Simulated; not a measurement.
**H4SiTe: single point in a Gaussian basis, by script**

A script is to give a single point in a Gaussian basis; the system is H4SiTe.

Program: an electronic-structure code, driven from Python. Level of theory: CAM-B3LYP/x2c-TZVPPall. These are calculated values, not measurements.

**1. The structure**

Bond lengths: Si1–Te2 2.489 Å, Si1–H3 1.392 Å, Si1–H4 1.442 Å, Si1–H5 1.496 Å, Te2–H6 1.740 Å. Angles: Si1–Te2–H6 89.2°, Te2–Si1–H3 112.5°, Te2–Si1–H4 108.2°, Te2–Si1–H5 109.3°, H3–Si1–H4 109.3°, H3–Si1–H5 111.9°, H4–Si1–H5 105.4°.

No structure file is read: the coordinates are typed or built in the script.

**2. The script**

run_energy.py reads:

```python
"""Single point of H4SiTe."""

import json
import sys

import dft


def main() -> None:
    geometry_ang = [
        ("Si", (-0.2983, -0.3029, -0.4887)),
        ("Te", (-0.1336, 0.7993, 1.7368)),
        ("H", (0.3293, -1.5448, -0.5161)),
        ("H", (-1.6946, -0.4687, -0.8064)),
        ("H", (0.242, 0.6183, -1.5368)),
        ("H", (1.5972, 0.8348, 1.565)),
    ]
    system = dft.Crystal.molecule()
    for symbol, xyz in geometry_ang:
        system = system.atom(symbol, xyz)

    calc = (
        system.calculation()
        .basis(gaussian="x2c-TZVPPall")
        .functional("CAM-B3LYP")
        .scf(lower_state_search="off")
    )
    try:
        r = calc.run(threads=1).report
    except dft.DftError as error:
        sys.exit(f"{type(error).__name__}: {error}")

    print(f"E = {r['free_energy_ev']:.6f} eV = {r['free_energy_ev'] / 27.211386246:.7f} Ha")
    print("converged:", r["converged"], " doubts:", r["published_state_doubts"] or "none")
    with open("h4site.json", "w") as handle:
        json.dump({k: r[k] for k in ("free_energy_ev", "reference_energy_ev", "n_occupied", "n_virtual")}, handle, indent=1)


if __name__ == "__main__":
    main()
```

**3. Launch**

The run is started by

```console
python run_energy.py
```

Log:

```text
E = -192841.422582 eV = -7086.7915673 Ha
converged: True  doubts: none
```

It took 5.4 s on 1 thread of AMD EPYC 7R43 (Zen 3), shared host; peak memory 0.42 GiB.

File h4site.json afterwards:

```json
{
 "free_energy_ev": -192841.42258237393,
 "reference_energy_ev": -192841.42258237393,
 "n_occupied": [
  35,
  35
 ],
 "n_virtual": [
  123,
  123
 ]
}
```

Lines on the test bed's own set-up are left out of the output.

A comment line of the script is reworded here; the code is as run.

**4. What the engine kept of the run**

From the engine's report, whether the script printed it or not:

```csv
item,value
SCF cycles in all,16
orbitals,158
total energy (eV),-192841.42258
```

**5. What came out**

| quantity | value |
| --- | --- |
| total energy | -192841.4226 eV |

What this shows: The run converged in 16 cycles with 158 orbitals. The geometry is a force-field or estimated start, not a minimum of this method, and the basis set is short of its limit.
